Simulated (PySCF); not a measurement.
**AgH (SMILES [AgH]) at CAM-B3LYP/def2-TZVPP (core potential)**

Aim: the energy change on altering one bond length of AgH at CAM-B3LYP/def2-TZVPP (core potential), from 2 runs. The job is set up through a Python script.

Program for the calculation: PySCF 2.14.0.

2 further runs of the same task are left out: 2 set aside as unsound or not needed.

### 1 The system as given

AgH has 2 atoms, charge 0, and is taken as a singlet. As SMILES, `[AgH]`. The bond length is the measured one.

Bond lengths: Ag1–H2 1.618 Å.

### 2 A single-point energy at CAM-B3LYP/def2-TZVPP (core potential)

Contents of run.py:

```python
from pyscf import gto, dft

mol = gto.M(
    atom='''
Ag     0.000000     0.000000     0.000000
H      0.000000     0.000000     3.057766
''',
    unit='bohr',
    spin=0,
    basis='def2-tzvpp',
    charge=0,
    max_memory=1860,
    verbose=3,
    ecp={'Ag': 'def2-svp'},
)

ks = dft.RKS(mol)
ks.xc = 'cam-b3lyp'
ks.conv_tol = 1e-10
ks.grids.level = 5
ks.kernel()
if not ks.converged:
    ks = ks.newton().run(ks.mo_coeff, ks.mo_occ)

etot = ks.e_tot
print('Final energy', etot)
```

Run with:

```console
OMP_NUM_THREADS=1 python run.py
```

Standard output:

```text
converged SCF energy = -147.524526764706
Final energy -147.52452676470557
```

Run time: 6.6 s. Hardware: 1 thread of Arm Neoverse V1, shared host; peak memory 0.34 GiB.

### 3 The distorted shape, same level

Contents of geometry.xyz:

```xyz
2

Ag     0.000000     0.000000    -0.242700
H      0.000000     0.000000     1.618100
```

Contents of job.py:

```python
from pyscf import gto, dft

mol = gto.M(
    atom='geometry.xyz',
    basis='def2-tzvpp',
    spin=0,
    ecp={'Ag': 'def2-svp'},
    verbose=3,
    charge=0,
    max_memory=1860,
)

ks = dft.RKS(mol, xc='cam-b3lyp')
ks.conv_tol = 1e-10
ks.grids.level = 5
ks.kernel()
if not ks.converged:
    ks = ks.newton().run(ks.mo_coeff, ks.mo_occ)

e_tot = ks.e_tot
print('E(%s) = %.9f' % ('CAM-B3LYP', e_tot))
```

Run with:

```console
OMP_NUM_THREADS=1 python job.py
```

Standard output:

```text
converged SCF energy = -147.515160709863
E(CAM-B3LYP) = -147.515160710
```

Run time: 6.6 s. Hardware: 1 thread of Arm Neoverse V1, shared host; peak memory 0.34 GiB.

### 4 Outcome

At CAM-B3LYP/def2-TZVPP (core potential):

```
                                                          quantity          value
                                         first shape: total energy  -147.52453 Eh
                                        first shape: dipole moment         2.99 D
                                          first shape: HOMO energy       -8.16 eV
                                          first shape: LUMO energy       -1.32 eV
                                        first shape: HOMO–LUMO gap        6.84 eV
                                     distorted shape: total energy  -147.51516 Eh
                                    distorted shape: dipole moment         3.32 D
                                      distorted shape: HOMO energy       -8.11 eV
                                      distorted shape: LUMO energy       -1.57 eV
                                    distorted shape: HOMO–LUMO gap        6.54 eV
energy change with the Ag1–H2 bond stretched from 1.618 to 1.861 Å       0.255 eV
```

In words: With the Ag1–H2 bond stretched from 1.618 to 1.861 Å the energy rises by 0.25 eV (24.6 kJ/mol). The first shape isn't relaxed at this level, so the change isn't measured from a minimum.
